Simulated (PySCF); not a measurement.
**I2 (iodine): CAM-B3LYP/def2-TZVPP (core potential)**

Aim: the vertical singlet–triplet gap of I2 (iodine) at CAM-B3LYP/def2-TZVPP (core potential), from 2 runs. The job is set up through a Python script.

Program for the calculation: PySCF 2.14.0.

2 further runs of the same task are left out: 2 set aside as unsound or not needed.

**1. Starting point**

The species is I2 (2 atoms), meant as a singlet with charge 0. SMILES: `II`. Geometry: relaxed at PBE0-D4/def2-TZVP.

Bond lengths: I1–I2 2.656 Å.

**2. A single-point energy at CAM-B3LYP/def2-TZVPP (core potential)**

The input, job.py:

```python
from pyscf import gto, dft

mol = gto.Mole()
mol.atom = [
    ('I', (0.000000, 0.000000, 0.004660)),
    ('I', (-0.000000, -0.000000, 2.660350)),
]
mol.ecp = 'def2-svp'
mol.verbose = 3
mol.spin = 0
mol.max_memory = 1860
mol.basis = 'def2-tzvpp'
mol.charge = 0
mol.build()

mf = dft.RKS(mol, xc='cam-b3lyp')
mf.grids.level = 5
mf.conv_tol = 1e-10
mf.kernel()
if not mf.converged:
    mf = mf.newton().run(mf.mo_coeff, mf.mo_occ)

e_final = mf.e_tot
print('E(%s) = %.9f' % ('CAM-B3LYP', e_final))
```

Launch:

```sh
$ OMP_NUM_THREADS=1 python job.py
```

What it wrote:

```text
converged SCF energy = -595.439441491277
E(CAM-B3LYP) = -595.439441491
```

Run time: 23 s. Hardware: 1 thread of Arm Neoverse V1, shared host; peak memory 0.48 GiB.

**3. The triplet, same level**

The input, input.py:

```python
from pyscf import gto, dft

mol = gto.M(
    atom=[
    ('I', (0.000000, 0.000000, 0.004660)),
    ('I', (-0.000000, -0.000000, 2.660350)),
],
    basis='def2-tzvpp',
    max_memory=1860,
    spin=2,
    verbose=3,
    ecp='def2-svp',
)

mf = dft.UKS(mol, xc='cam-b3lyp')
mf.conv_tol = 1e-10
mf.grids.level = 5
mf.kernel()
if not mf.converged:
    mf = mf.newton().run(mf.mo_coeff, mf.mo_occ)

etot = mf.e_tot
print('E = %.10f Eh' % etot)
```

Launch:

```sh
$ OMP_NUM_THREADS=1 python input.py
```

What it wrote:

```text
WARN: HOMO -1.27597020801503 >= LUMO -1.35699982513099

WARN: HOMO 0.0451061942392963 >= LUMO 0.0445469017183422

converged SCF energy = -595.369781295011  <S^2> = 2.0086353  2S+1 = 3.0057514
E = -595.3697812950 Eh
```

Run time: 30 s. Hardware: 1 thread of Arm Neoverse V1, shared host; peak memory 0.5 GiB.

**4. Summary of results**

At CAM-B3LYP/def2-TZVPP (core potential):

| quantity | value |
| --- | --- |
| singlet: total energy | -595.43944 Eh |
| singlet: dipole moment | 0.00 D |
| singlet: HOMO energy | -8.56 eV |
| singlet: LUMO energy | -2.57 eV |
| singlet: HOMO–LUMO gap | 6.00 eV |
| triplet: total energy | -595.36978 Eh |
| triplet: dipole moment | 0.00 D |
| triplet: HOMO energy (highest over α and β) | -6.69 eV |
| triplet: LUMO energy (lowest over α and β) | -4.48 eV |
| triplet: ⟨S²⟩ | 2.009 |
| vertical energy of the triplet above the singlet | 1.896 eV |

In words: At this shape the triplet lies 1.90 eV (183 kJ/mol) above the singlet.
